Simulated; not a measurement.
# AlSi23HO48 defect cell: relaxing the atoms and phonons, part 2 of 2

Aim: for AlSi23HO48 defect cell, 2 runs in a chain (relaxing the atoms and phonons).

DFT PBE, scalar-relativistic, plane waves, PAW. The steps go on from the part before.

## Step 3: Phonons

It takes the final geometry of step 2.

File input.yaml:

```yaml
crystal:
  lattice:
    - [9.8316, 0.0, 0.0]
    - [-4.9158, 8.51441536, 0.0]
    - [0.0, 0.0, 10.8182]
  atoms:
    - { symbol: H, position: [0.0574987381, 0.0028667532, 0.2580540184] }
    - { symbol: O, position: [0.1126028602, 0.9432775408, 0.2733984715] }
    - { symbol: Si, position: [-0.0106702497, 0.7644718374, 0.3357272612] }
    - { symbol: Al, position: [0.2790696854, 0.0027194173, 0.1578762385] }
    - { symbol: O, position: [0.8528150855, 0.789876963, 0.3934013147] }
    - { symbol: O, position: [0.0725779978, 0.2074626919, 0.4474235942] }
    - { symbol: O, position: [0.3666211932, 0.3002069417, 0.3915435768] }
    - { symbol: O, position: [0.2119795259, 0.0748022252, 0.5605027685] }
    - { symbol: O, position: [0.4445879185, 0.1418082435, 0.2304544934] }
    - { symbol: Si, position: [0.2398154366, 0.2394458478, 0.5033922297] }
    - { symbol: O, position: [0.2048197742, 0.06532447, 0.0413963076] }
    - { symbol: O, position: [0.938130871, 0.1184415947, 0.2324278728] }
    - { symbol: O, position: [0.0773309534, 0.7212014336, 0.4400898976] }
    - { symbol: Si, position: [0.5049702326, 0.2714425467, 0.336396218] }
    - { symbol: Si, position: [0.000424128, 0.2614302463, 0.3350644482] }
    - { symbol: O, position: [0.9327549657, 0.6408426275, 0.2231821058] }
    - { symbol: O, position: [0.281852755, 0.8347478469, 0.122485004] }
    - { symbol: O, position: [0.7968850771, 0.8593090593, 0.1086808622] }
    - { symbol: O, position: [0.2961015409, 0.3551391675, 0.1124636022] }
    - { symbol: Si, position: [0.2384481619, 0.740527202, 0.4993466093] }
    - { symbol: O, position: [0.3665979079, 0.8007716542, 0.3887472264] }
    - { symbol: O, position: [0.5715323703, 0.2153793048, 0.4525123255] }
    - { symbol: Si, position: [0.236725523, 0.232931845, -0.0047312711] }
    - { symbol: Si, position: [0.7691093442, -0.0053221362, 0.1682092303] }
    - { symbol: Si, position: [0.2723780772, 0.0039889121, 0.6699863381] }
    - { symbol: Si, position: [0.7231346141, 0.7277357633, 0.5050700703] }
    - { symbol: O, position: [0.3000249131, 0.8678369541, 0.61072235] }
    - { symbol: O, position: [0.1302681027, 0.4238446817, 0.2717252951] }
    - { symbol: O, position: [0.7877878814, 0.8609112587, 0.6124759381] }
    - { symbol: O, position: [0.2988431922, 0.3705261125, 0.6119550809] }
    - { symbol: O, position: [0.6434669938, 0.4392978758, 0.2822708694] }
    - { symbol: Si, position: [0.264187935, 0.4916118923, 0.1634738625] }
    - { symbol: O, position: [0.6378743257, 0.9247984641, 0.2764962487] }
    - { symbol: O, position: [0.0743674381, 0.2148671481, 0.9404381083] }
    - { symbol: O, position: [0.8582311967, 0.2839078186, 0.3864005583] }
    - { symbol: Si, position: [0.2295184697, 0.7226191498, 0.003789689] }
    - { symbol: Si, position: [0.7670040655, 0.5002185588, 0.1681202886] }
    - { symbol: Si, position: [0.7337668328, 0.7294843493, -0.0022569582] }
    - { symbol: O, position: [0.0671201811, 0.6974858859, 0.9417903252] }
    - { symbol: O, position: [0.1411136928, 0.9332933425, 0.778697334] }
    - { symbol: O, position: [0.559396304, 0.6981986973, 0.4454266445] }
    - { symbol: O, position: [0.701249628, 0.565388915, 0.5613907826] }
    - { symbol: O, position: [0.4376108954, 0.1384383242, 0.7275114033] }
    - { symbol: O, position: [0.7040262449, 0.5648368481, 0.0563419353] }
    - { symbol: Si, position: [0.7650074349, 0.0009580028, 0.6700323968] }
    - { symbol: O, position: [0.8646769013, 0.7917133096, 0.8887869739] }
    - { symbol: Si, position: [0.4963452672, 0.762219428, 0.3322538547] }
    - { symbol: O, position: [0.7024994219, 0.0690420006, 0.5603649085] }
    - { symbol: O, position: [0.9317099575, 0.1377731652, 0.7237825722] }
    - { symbol: O, position: [0.3720938066, 0.3059924835, 0.8877579562] }
    - { symbol: O, position: [0.7156835706, 0.0736880646, 0.0616054819] }
    - { symbol: O, position: [0.2054334854, 0.572696167, 0.552915396] }
    - { symbol: O, position: [0.4256308801, 0.6308135332, 0.2237077516] }
    - { symbol: O, position: [0.9387282679, 0.6430523123, 0.7187883994] }
    - { symbol: O, position: [0.2025003101, 0.5519796961, 0.0478605997] }
    - { symbol: Si, position: [0.7350860732, 0.2344467692, 0.5017114479] }
    - { symbol: O, position: [0.5687879073, 0.2045731401, 0.9498516835] }
    - { symbol: Si, position: [0.0046263451, 0.7669758096, 0.8336763724] }
    - { symbol: Si, position: [0.2663207028, 0.5058076083, 0.6654619889] }
    - { symbol: Si, position: [0.7735329959, 0.5014016528, 0.6674977103] }
    - { symbol: O, position: [0.7996046174, 0.3657135103, 0.1133159291] }
    - { symbol: O, position: [0.3638486873, 0.7957641794, 0.8954884074] }
    - { symbol: Si, position: [0.5057181529, 0.2693369461, 0.8371611924] }
    - { symbol: Si, position: [0.7363407577, 0.2352638848, 0.0033003626] }
    - { symbol: Si, position: [0.0006117426, 0.2712819603, 0.831965785] }
    - { symbol: O, position: [0.5693494911, 0.7032082655, 0.9421620369] }
    - { symbol: O, position: [0.8090175153, 0.3709772298, 0.6070460294] }
    - { symbol: O, position: [0.131986853, 0.4365330037, 0.7717916506] }
    - { symbol: O, position: [0.8619453674, 0.2957324913, 0.890163443] }
    - { symbol: O, position: [0.6490223905, 0.4305846095, 0.7808595877] }
    - { symbol: O, position: [0.6374148958, 0.9351904914, 0.7818380684] }
    - { symbol: O, position: [0.430255006, 0.643091646, 0.7228008226] }
    - { symbol: Si, position: [0.4993448145, 0.7688800228, 0.8360091512] }
scf:
  occupations: { method: fixed }
output:
  stress: false
  eigenvalues: true
kpoints:
  mp_grid: { grid: [1, 1, 1] }
hamiltonian:
  xc: pbe
phonons:
  supercell: [1, 1, 1]
  displaced_sites: [0, 1]
  amplitude: 0.01
```

On the command line:

```bash
$ dft run input.yaml --threads 8 --pin off --max-ram 18432MiB --backend cpu --events-out ev --progress --plain --runs-dir out
```

Standard output, shortened:

```text
Warning: RAYON_NUM_THREADS=8 ignored (pool sized by the plan → 8); use --threads N
[...]
Pseudopotentials: kind: paw
Pseudopotential: H, paw, valence charge 1, recommended cutoff 420 eV (normal), H.paw
Pseudopotential: O, paw, valence charge 6, recommended cutoff 420 eV (normal), O.paw
Pseudopotential: Si, paw, valence charge 4, recommended cutoff 420 eV (normal), Si.paw
Pseudopotential: Al, paw, valence charge 3, recommended cutoff 420 eV (normal), Al.paw
Functional definition: PBE
[...]
Crystal: 73 atoms, lattice volume = 905.595 Å³
Basis set: ecut = 420 eV, 17821 PW (Γ), exchange–correlation on 144×144×150 points (8 copies of the dense FFT grid, shifted against one another)
Bands: 265, of which v1, the nominal top of the filled ones, is band 192 counted from 1 (191 counted from 0)
Symmetry: 1 space group operations
k-points: 1
[...]
  symmetry images taken by strict's conditions (phonons.symmetry_images: auto; settled by no image being taken that strict refuses)
  force constants formed among 2 of 73 sites (H 0, O 1); the other 71 at rest. The modes move the named sites alone.
  the frequencies, the zero-point energy and the sums are of the block with the acoustic sum rule laid on its rows. Row sums over every site: 2.5e-4 eV/Å² at the most
  transpose residual: 7.5e-3 eV/Å²
  largest component of a force at the reference: 8.5e-4 eV/Å on a named site, 2.2e-3 eV/Å on a site at rest
  frequencies among the named sites at Γ of the cell (cm⁻¹): 272.09 420.23 592.53 678.25 1162.81 3348.36
  unstable modes among the named sites: 0
  frequencies as built, with no sum rule (cm⁻¹): 272.08 420.23 592.50 678.25 1162.80 3348.36
  zero-point energy: 0.401353 eV/cell   skipped modes (ω ≤ 0): 0
  not written: the harmonic force-constant file, the file of eigenvectors (these modes' are written with the force constants), the density of states and the dispersion, which are of every site
```

Run time: 64 s. Hardware: 8 threads of Arm Neoverse N1, shared host; peak memory 1.1 GiB.

## Step 4: The runs side by side

What follows sums up all 2 parts.

| step | energy (eV) | gap on the mesh (eV) | time |
| --- | --- | --- | --- |
| 2 | -42494.823 | 5.53 | 1.9 min |

| quantity | value |
| --- | --- |
| local modes (step 3) | 272, 420, 593, 678, 1163, 3348 cm⁻¹ |

What this shows: The modes of step 3 move 2 of the 73 atoms alone, the rest held, so they are local, harmonic estimates and the soft ones are least sound.

These are semilocal Kohn-Sham gaps, which aren't the measured quantity. Such gaps usually fall short of the measured ones.
